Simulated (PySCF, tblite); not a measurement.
# C₅H₅BrOSi: geometry, infrared bands and NMR shifts

Aim: predict the infrared bands and NMR shifts of C₅H₅BrOSi (`C#C[SiH2]C(=C=O)CBr`).

Programs: tblite 0.8.0 and PySCF 2.14.0, with density-fitted response routines of our own. Each step states its level of theory. These are calculated values for one molecule in the gas phase, unless marked as measured. Atoms count from 0, in the outputs and in this text.

### Step 1. The starting structure

13 atoms, charge 0, multiplicity 1; geometry from: force field or distance geometry start.

Bonds of the start (Å): C0–C1 1.21, C1–Si2 1.83, Si2–C3 1.88, C3–C4 1.32, C4–O5 1.24, C3–C6 1.49, C6–Br7 1.93, C0–H8 1.06, Si2–H9 1.47, Si2–H10 1.45, C6–H11 1.12, C6–H12 1.11.

### Step 2. Relaxing the molecule with GFN2-xTB

The job: settings as JSON, then the geometry in Å.

```
{"job": {"kind": "relax", "xc": "GFN2-xTB", "basis": "xTB"}, "charge": 0, "multiplicity": 1}
C      3.039700    -0.472300    -0.487600
C      1.992600    -0.497000     0.124600
Si     0.433600    -0.578800     1.081800
C     -0.803200     0.501000     0.169600
C     -1.082100     1.683400     0.686800
O     -1.357900     2.805100     1.147300
C     -1.455900     0.028200    -1.077700
Br    -2.427700    -1.582500    -0.660400
H      3.952300    -0.459700    -1.034200
H     -0.086200    -1.949000     0.989900
H      0.580800    -0.082800     2.433100
H     -0.689600    -0.208200    -1.863000
H     -2.100800     0.813100    -1.528000
```

Command:

```bash
OMP_NUM_THREADS=1 python probes_run.py task.json out
```

One launch serves the whole session: the jobs run in the order shown.

The log of the run:

```text
step      E/eV     max force
  0    -626.02974    6.122
  1    -626.05342   10.545
  2    -626.36700    3.172
  3    -626.41389    0.858
  4    -626.43288    0.440
  5    -626.44421    0.774
  6    -626.45295    0.869
  7    -626.46239    0.313
  8    -626.46795    0.214
  9    -626.47139    0.225
 10    -626.47359    0.153
 11    -626.47571    0.154
 12    -626.47830    0.215
 13    -626.48144    0.237
 14    -626.48466    0.193
 15    -626.48762    0.180
 16    -626.49024    0.126
 17    -626.49247    0.153
 18    -626.49427    0.130
 19    -626.49570    0.113
 20    -626.49696    0.103
 21    -626.49827    0.137
 22    -626.49968    0.117
 23    -626.50123    0.106
 24    -626.50288    0.137
 25    -626.50436    0.116
 26    -626.50541    0.110
 27    -626.50620    0.079
 28    -626.50705    0.089
 29    -626.50809    0.127
 30    -626.50921    0.115
 31    -626.51013    0.087
 32    -626.51089    0.088
 33    -626.51172    0.094
 34    -626.51259    0.106
 35    -626.51327    0.076
 36    -626.51369    0.050
 37    -626.51400    0.051
 38    -626.51443    0.076
 39    -626.51511    0.094
 40    -626.51595    0.087
 41    -626.51665    0.070
 42    -626.51718    0.074
 43    -626.51777    0.072
 44    -626.51846    0.090
 45    -626.51909    0.073
 46    -626.51954    0.057
 47    -626.51988    0.057
 48    -626.52031    0.070
 49    -626.52089    0.078
 50    -626.52143    0.054
 51    -626.52176    0.050
 52    -626.52193    0.058
 53    -626.52215    0.054
 54    -626.52248    0.041
 55    -626.52286    0.035
 56    -626.52311    0.037
 57    -626.52327    0.030
 58    -626.52339    0.026
 59    -626.52355    0.026
 60    -626.52372    0.031
 61    -626.52388    0.026
 62    -626.52396    0.018
 63    -626.52400    0.016
 64    -626.52403    0.021
 65    -626.52409    0.023
 66    -626.52416    0.021
 67    -626.52422    0.021
 68    -626.52426    0.016
 69    -626.52431    0.023
 70    -626.52438    0.032
 71    -626.52451    0.039
 72    -626.52469    0.038
 73    -626.52485    0.028
 74    -626.52496    0.028
 75    -626.52505    0.029
 76    -626.52519    0.036
 77    -626.52542    0.049
 78    -626.52568    0.045
 79    -626.52587    0.026
 80    -626.52598    0.029
 81    -626.52608    0.031
 82    -626.52623    0.046
 83    -626.52645    0.056
 84    -626.52669    0.061
 85    -626.52690    0.050
 86    -626.52708    0.042
 87    -626.52732    0.052
 88    -626.52769    0.099
 89    -626.52814    0.066
 90    -626.52851    0.284
 91    -626.52904    0.132
 92    -626.52958    0.041
 93    -626.52973    0.050
 94    -626.52983    0.034
 95    -626.52993    0.028
 96    -626.53008    0.042
 97    -626.53026    0.038
 98    -626.53041    0.026
 99    -626.53049    0.023
100    -626.53057    0.039
101    -626.53070    0.055
102    -626.53086    0.059
103    -626.53101    0.039
104    -626.53110    0.025
105    -626.53118    0.029
106    -626.53127    0.034
107    -626.53142    0.054
108    -626.53168    0.115
109    -626.53205    0.162
110    -626.53268    0.125
111    -626.53370    0.100
112    -626.53453    0.070
113    -626.53497    0.061
114    -626.53529    0.104
115    -626.53544    0.091
116    -626.53579    0.039
117    -626.53592    0.049
118    -626.53606    0.059
119    -626.53615    0.043
120    -626.53620    0.031
121    -626.53623    0.010
122    -626.53624    0.016
123    -626.53625    0.009
```

The steps of the relaxation: (not every step is listed)

| step | energy from step 0 (eV) | largest force (eV/Å) |
| --- | --- | --- |
| 0 | 0.0000 | 6.1222 |
| 1 | -0.0237 | 10.5448 |
| 2 | -0.3373 | 3.1718 |
| 3 | -0.3842 | 0.8578 |
| 4 | -0.4031 | 0.4403 |
| 5 | -0.4145 | 0.7744 |
| 6 | -0.4232 | 0.8691 |
| 7 | -0.4327 | 0.3126 |
| 8 | -0.4382 | 0.2135 |
| 19 | -0.4660 | 0.1127 |
| 30 | -0.4795 | 0.1146 |
| 41 | -0.4869 | 0.0705 |
| 52 | -0.4922 | 0.0577 |
| 63 | -0.4943 | 0.0162 |
| 74 | -0.4952 | 0.0282 |
| 85 | -0.4972 | 0.0496 |
| 96 | -0.5003 | 0.0422 |
| 107 | -0.5017 | 0.0536 |
| 118 | -0.5063 | 0.0586 |
| 119 | -0.5064 | 0.0434 |
| 120 | -0.5065 | 0.0308 |
| 121 | -0.5065 | 0.0103 |
| 122 | -0.5065 | 0.0162 |
| 123 | -0.5065 | 0.0092 |

Close pairs (by a distance rule), those that changed most:

| bond | before (Å) | after (Å) | change (Å) |
| --- | --- | --- | --- |
| C4–O5 | 1.244 | 1.163 | -0.080 |
| C6–Br7 | 1.927 | 1.997 | +0.070 |
| C6–H11 | 1.122 | 1.088 | -0.035 |
| Si2–C3 | 1.878 | 1.907 | +0.029 |
| C3–C4 | 1.320 | 1.292 | -0.028 |
| C6–H12 | 1.111 | 1.088 | -0.023 |
| C1–Si2 | 1.831 | 1.851 | +0.019 |
| Si2–H10 | 1.447 | 1.461 | +0.014 |

The next job starts from the end point, and lists it.

### Step 3. Infrared spectrum with GFN2-xTB

The job: settings as JSON, then the geometry in Å.

```
{"job": {"kind": "ir", "xc": "GFN2-xTB", "basis": "xTB"}, "charge": 0, "multiplicity": 1}
C      2.762285    -0.718607    -0.758728
C      1.869426    -0.589227     0.036741
Si     0.468761    -0.402331     1.231673
C     -0.812141     0.595051     0.230177
C     -1.442377     1.514278     0.884156
O     -1.894403     2.349526     1.555712
C     -1.121195     0.154046    -1.143728
Br    -2.275693    -1.475290    -1.177500
H      3.550384    -0.831914    -1.447305
H     -0.076858    -1.722148     1.558174
H      0.867878     0.375993     2.401488
H     -0.223034    -0.147121    -1.678288
H     -1.677421     0.898232    -1.710299
```

The log of the run:

```text
mode    cm-1     km/mol
  1      19.0      0.58
  2      45.0      2.77
  3      84.8      3.06
  4      93.8      0.24
  5     135.7      2.62
  6     213.0      2.17
  7     236.3      9.78
  8     280.2      0.75
  9     324.4     19.91
 10     450.3     16.13
 11     475.5    104.44
 12     510.0     17.18
 13     537.8      7.41
 14     563.5     13.12
 15     638.9     10.02
 16     654.0     32.62
 17     684.6     20.13
 18     686.7     41.38
 19     725.8    406.18
 20     757.5    209.28
 21     872.5     12.07
 22    1052.7    110.56
 23    1160.0     25.25
 24    1220.3     94.11
 25    1409.8      9.41
 26    1433.0      0.31
 27    2204.5     99.42
 28    2244.5   1266.69
 29    2252.8    363.52
 30    2288.0    507.00
 31    3001.4      7.15
 32    3006.2      2.13
 33    3353.5      0.01
```

Which atoms move in the most intense modes:

| cm⁻¹ | km/mol | atoms |
| --- | --- | --- |
| 476 | 104.4 | H10 32 %, H9 29 %, Si2 15 % |
| 726 | 406.2 | Si2 33 %, H9 23 %, H10 21 % |
| 758 | 209.3 | H9 46 %, H10 44 % |
| 1053 | 110.6 | C3 45 %, C6 22 %, H12 13 %, H11 10 % |
| 2204 | 99.4 | C1 56 %, C0 34 % |
| 2244 | 1266.7 | C4 44 %, H9 34 %, O5 12 % |
| 2253 | 363.5 | H9 61 %, C4 22 % |
| 2288 | 507.0 | H10 92 % |

### Step 4. NMR shieldings: PBE0/pcSseg-1

The job, as its differences from that of step 3:

```diff
@@ -1,2 +1,2 @@
-{"job": {"kind": "ir", "xc": "GFN2-xTB", "basis": "xTB"}, "charge": 0, "multiplicity": 1}
+{"job": {"kind": "nmr", "xc": "PBE0", "basis": "pcSseg-1"}, "charge": 0, "multiplicity": 1}
 C      2.762285    -0.718607    -0.758728
```

Method: GIAO PBE0/pcSseg-1 NMR shielding, non-relativistic, gas phase.

The log of the run:

```text
coarse grid: 57184 points
cycle   1  E = -3131.1669505281  dE = -1.185e-01  |g| = 9.656e-01  |ddm| = 3.649e+00
cycle   2  E = -3130.9148253230  dE =  2.521e-01  |g| = 1.405e+00  |ddm| = 1.583e+00
cycle   3  E = -3131.2384150527  dE = -3.236e-01  |g| = 4.576e-01  |ddm| = 1.237e+00
cycle   4  E = -3131.2748644895  dE = -3.645e-02  |g| = 1.318e-01  |ddm| = 3.773e-01
cycle   5  E = -3131.2784038402  dE = -3.539e-03  |g| = 4.998e-02  |ddm| = 1.413e-01
cycle   6  E = -3131.2789497017  dE = -5.459e-04  |g| = 1.918e-02  |ddm| = 5.141e-02
cycle   7  E = -3131.2790375472  dE = -8.785e-05  |g| = 5.660e-03  |ddm| = 1.482e-02
cycle   8  E = -3131.2790453739  dE = -7.827e-06  |g| = 1.285e-03  |ddm| = 5.208e-03
final grid: 119112 points
cycle   9  E = -3131.2790895510  dE =  5.467e-07  |g| = 2.084e-03  |ddm| = 2.985e-03
cycle  10  E = -3131.2790869052  dE =  2.646e-06  |g| = 4.090e-03  |ddm| = 4.263e-03
cycle  11  E = -3131.2790904282  dE = -3.523e-06  |g| = 5.835e-04  |ddm| = 2.882e-03
cycle  12  E = -3131.2790905109  dE = -8.269e-08  |g| = 6.743e-05  |ddm| = 4.978e-04
cycle  13  E = -3131.2790905122  dE = -1.254e-09  |g| = 1.098e-05  |ddm| = 7.705e-05
cycle  14  E = -3131.2790905122  dE = -2.774e-11  |g| = 4.543e-06  |ddm| = 1.266e-05
converged SCF energy = -3131.2790905122

GIAO shielding tensors (ppm)
atom      isotropic    diamagn.    paramagn.     s11        s22        s33       span
  0 C       79.774     259.703    -179.929     -8.828      0.693    247.458    256.286
  1 C      102.484     259.903    -157.419      5.251     13.942    288.258    283.007
  2 Si     406.639     879.316    -472.677    378.342    399.544    442.033     63.691
  3 C      170.579     265.095     -94.516    124.307    173.605    213.826     89.518
  4 C        3.102     259.816    -256.714   -103.010    -55.652    167.967    270.978
  5 O       -0.474     401.383    -401.856   -181.653     55.927    124.305    305.957
  6 C      141.232     239.048     -97.816     93.856    147.517    182.325     88.470
  7 Br    2118.763    3121.997   -1003.234   1368.453   1966.032   3021.803   1653.350
  8 H       29.588      32.469      -2.881     24.237     24.746     39.782     15.545
  9 H       26.386      27.153      -0.767     22.770     25.532     30.856      8.087
 10 H       26.950      27.799      -0.849     23.242     25.138     32.470      9.227
 11 H       27.071      28.388      -1.316     20.707     26.295     34.213     13.505
 12 H       26.825      27.637      -0.813     19.378     27.209     33.888     14.511
```

It took 62 s on 1 thread of Arm Neoverse N1, shared host; peak memory 0.79 GiB.

Shifts follow as δ = σ(reference) − σ, with reference shieldings (ppm) from runs at the same level and on the same kind of geometry: ¹H TMS 31.72, ¹³C TMS 186.9, ²⁹Si TMS 349.2, ¹⁷O H2O 336.1, ⁷⁹Br HBr 2622. The references are single molecules in the gas phase, so shifts against H2O, NH3, PH3, H3PO4 or CFCl3 are not on the usual liquid scales and can be off by tens of ppm. Atoms listed in one row are averaged.

| atoms | environment | σ (ppm) | δ (ppm) | δ scaled to CDCl3 |
| --- | --- | --- | --- | --- |
| C4 | central carbon of a ketene | 3.1 | 183.8 | 177.5 |
| C0 | terminal alkyne carbon | 79.8 | 107.2 | 102.7 |
| C1 | alkyne carbon | 102.5 | 84.4 | 80.5 |
| C6 | allylic sp3 CH2 bonded to Br | 141.2 | 45.7 | 27.8 |
| C3 | terminal carbon of a ketene | 170.6 | 16.3 | 14.0 |
| H9, H10 | hydrogen on a silicon bonded to 2 C | 26.67 | 5.05 | – |
| H11, H12 | hydrogen on an allylic sp3 CH2 bonded to Br | 26.95 | 4.77 | 4.60 |
| H8 | hydrogen on a terminal alkyne carbon | 29.59 | 2.13 | 2.11 |
| Si2 | silicon bonded to 2 C, 2 H | 406.6 | -57.5 | – |
| O5 | carbonyl oxygen | -0.5 | 336.6 | – |
| Br7 | bromine bonded to C | 2119 | 503 | – |

The scaled column applies a straight-line fit of computed shieldings to shifts measured in CDCl3, with any fitted terms for Cl, Br or S neighbours (root-mean-square error 0.16 ppm for H, 1.9 ppm for C).

Charges from the same density, by scheme (e):

| atoms | Mulliken | IAO | Hirshfeld | ESP fit |
| --- | --- | --- | --- | --- |
| C0 | -0.17 | -0.17 | -0.07 | -0.32 |
| C1 | -0.19 | -0.33 | -0.15 | -0.12 |
| Si2 | 0.82 | 0.82 | 0.37 | 0.39 |
| C3 | -0.67 | -0.48 | -0.16 | -0.44 |
| C4 | 0.47 | 0.45 | 0.20 | 0.69 |
| O5 | -0.26 | -0.28 | -0.14 | -0.36 |
| C6 | -0.10 | -0.26 | -0.04 | -0.62 |
| Br7 | -0.20 | -0.11 | -0.08 | -0.08 |

Mayer bond orders: C0–C1 2.55, C1–Si2 0.92, Si2–C3 0.76, C3–C4 1.70, C4–O5 2.15, C3–C6 1.06, C6–Br7 0.98.

### Step 5. Results

```
                                                              quantity                               value
                             strongest single infrared mode (GFN2-xTB)              2244 cm⁻¹, 1267 km/mol
                                          zero-point energy (GFN2-xTB)                       48.1 kcal/mol
                                ¹³C shifts against TMS (PBE0/pcSseg-1)  183.8, 107.2, 84.4, 45.7, 16.3 ppm
¹H shifts against TMS (PBE0/pcSseg-1, means over atoms taken as alike)                5.05, 4.77, 2.13 ppm
                               ²⁹Si shifts against TMS (PBE0/pcSseg-1)                           -57.5 ppm
                                ¹⁷O shifts against H2O (PBE0/pcSseg-1)                           336.6 ppm
                               ⁷⁹Br shifts against HBr (PBE0/pcSseg-1)                             503 ppm
```

In words: The optimisation took 123 steps and gained 0.507 eV; among the close pairs (by a distance rule), C4–O5 changed most, from 1.244 to 1.163 Å. No mode is imaginary among the 33: a minimum at this level. The strongest single mode, at 2244 cm⁻¹, moves mainly C4 and H9. GFN2-xTB is a fitted tight-binding method: band positions and strengths are rough. Its intensities can rank the bands wrongly. C6 stands next to heavy halogen, whose spin-orbit shielding this run leaves out, so the computed shift lies too far downfield, most of all for carbon beside Br or I. At PBE0/pcSseg-1: The largest span, 1653 ppm, is at Br7, where the paramagnetic term is -1003 ppm. Spin-orbit coupling is left out, which matters for shieldings and couplings at and beside the heavy atoms.
